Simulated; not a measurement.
# AlC: a trial structure relaxed

Aim: relax a trial structure of AlC and see where it ends.

Program: an electronic-structure code. Level of theory: DFT PBE, scalar-relativistic, plane waves, PAW. These are calculated values, not measurements.

## (1) The system as given

It takes space group Pm-3m (No. 221, cubic). Conventional cell: a = 3.199 Å, b = 3.199 Å, c = 3.199 Å, α = 90.00°, β = 90.00°, γ = 90.00°. Around Al (site symmetry m-3m) lie 8 C at 2.77 Å. C (site symmetry m-3m) has 8 Al at 2.77 Å as nearest neighbours.

Coordinates:

```cif
data_structure
_symmetry_space_group_name_H-M 'P 1'
_symmetry_Int_Tables_number 1
_cell_length_a 3.1993
_cell_length_b 3.1993
_cell_length_c 3.1993
_cell_angle_alpha 90.000
_cell_angle_beta 90.000
_cell_angle_gamma 90.000
_cell_volume 32.75
loop_
_atom_site_label
_atom_site_type_symbol
_atom_site_fract_x
_atom_site_fract_y
_atom_site_fract_z
_atom_site_occupancy
Al1 Al 0.00000 0.00000 0.00000 1
C1 C 0.50000 0.50000 0.50000 1
```

A structure generator made this guess: random cell by space group and Wyckoff sites (Pm-3m, No. 221). Its size is a rough estimate.

## (2) Probe: one point on a coarse mesh

The input, input.yaml:

```yaml
crystal:
  lattice:
    - [3.19930516, 0.0, 0.0]
    - [0.0, 3.19930516, 0.0]
    - [0.0, 0.0, 3.19930516]
  atoms:
    - { symbol: Al, position: [0.0, 0.0, 0.0] }
    - { symbol: C, position: [0.5, 0.5, 0.5] }
basis:
  ecutwfc: 420
kpoints:
  mp_grid: { grid: [6, 6, 6] }
hamiltonian:
  xc: pbe
scf:
  occupations: { method: gaussian, width: 0.1 }
  lower_state_search: "off"
output:
  forces: true
  stress: true
  eigenvalues: true
```

On the command line:

```
$ dft run input.yaml --threads 1 --pin off --max-ram 2560MiB --backend cpu --events-out ev --progress --plain --runs-dir out
```

Output, cut to the lines that bear on the results:

```text
Warning: RAYON_NUM_THREADS=1 ignored (pool sized by the plan → 1); use --threads N
[...]
Pseudopotentials: kind: paw
Pseudopotential: Al, paw, valence charge 3, recommended cutoff 420 eV (normal), Al.paw
Pseudopotential: C, paw, valence charge 4, recommended cutoff 420 eV (normal), C.paw
Functional definition: PBE
[...]
Crystal: 2 atoms, lattice volume = 32.747 Å³
Basis set: ecut = 420 eV, 619 PW (Γ), exchange–correlation on 48×48×48 points (8 copies of the dense FFT grid, shifted against one another)
Bands: 8, of which v1, the nominal top of the filled ones, is band 4 counted from 1 (3 counted from 0)
Symmetry: 48 space group operations
Space group: Pm-3m (ITA 221), of the structure as read, at distance tolerance 3.2e-5 Å
[...]
SCF converged after 6 iterations
Free energy (F): -784.044574 eV
[...]
E sigma→0 (E₀):  -784.039834 eV
Entropy (-TS):   -0.009480 eV (-4.740 meV/atom)
Fermi energy:    4.947699 eV
[...]
--- Forces (eV/Å), atoms counted from 1 ---
  atom   1  Al    -0.00000000    -0.00000000     0.00000000
  atom   2  C      0.00000000    -0.00000000    -0.00000000
[...]
--- Stress (GPa, compression-positive) ---
      -26.771139      -0.000000       0.000000
       -0.000000     -26.771139       0.000000
        0.000000       0.000000     -26.771139
  P = ⅓ Tr σ = -26.7711 GPa (-267.711 kbar)
--- Band table (eV; the first three rows and the last of 20) ---
  k-point 0: bands = ["-6.6596", "3.9695", "4.9239", "4.9239", "4.9239", "10.9970", "10.9970", "14.3828"]
[...]
```

It took 0.5 s on 1 thread of Arm Neoverse V2, shared host; peak memory 0.24 GiB.

From the probe: pressure -26.8 GPa, largest force 0.00 eV/Å, gap on this mesh none (metal). A cheap, loose relaxation comes first.

## (3) Spin check on a coarse mesh

input.yaml, as its differences from that of step 2:

```diff
@@ -7,3 +7,3 @@
     - { symbol: Al, position: [0.0, 0.0, 0.0] }
-    - { symbol: C, position: [0.5, 0.5, 0.5] }
+    - { symbol: C, position: [0.5, 0.5, 0.5], spin: 1.0 }
 basis:
@@ -21 +21,4 @@
   eigenvalues: true
+  populations: true
+magnetization:
+  spin_polarized: true
```

On the command line:

```
$ dft run input.yaml --threads 1 --pin off --max-ram 2560MiB --backend cpu --events-out ev --progress --plain --runs-dir out
```

Output, cut to the lines that bear on the results:

```text
[...]
SCF converged after 21 iterations
Magnetization: -0.0000 μB (3.5000 up, 3.5000 down)
Absolute magnetization: 0.0000 μB (∫|ρ↑−ρ↓|, with the PAW one-centre terms)
Spin contamination: 0.0000 ħ² per cell (⟨S²⟩ above its minimum at these occupations)
Per-site moments (μB) at R_I (Å): [(-1.579503676516312e-6, 1.1429053114951884), (-4.712542742720352e-6, 1.1429053114951884)]
Free energy (F): -784.044574 eV
[...]
       -0.000000     -26.771183       0.000000
        0.000000       0.000000     -26.771183
  P = ⅓ Tr σ = -26.7712 GPa (-267.712 kbar)
--- Band table (eV; the first three rows and the last of 40) ---
  k-point 0 ↑: bands = ["-6.6596", "3.9695", "4.9239", "4.9239", "4.9239", "10.9970", "10.9970", "14.3828"]
[...]
--- Löwdin populations: 2 sites ---
  site symbol       q [e]    m [muB]
     0     Al      2.4467    -0.0000
     1      C      4.4964    -0.0000
  spilling = 0.008122 (of n_electrons = 7.000000)
```

Wall time 1.6 s (1 thread of Arm Neoverse V2, shared host); peak memory 0.25 GiB.

Per atom:

```tsv
atom	Löwdin electrons
Al1	2.45
C2	4.50
```

The same cell is solved with trial moments on C. The largest site moment that stays is 0.00 μB and the cell's total 0.00 μB. The workflow keeps spin only above 0.25 μB on a site, so the next run goes without spin.

(Part 1 of 3 ends here.)
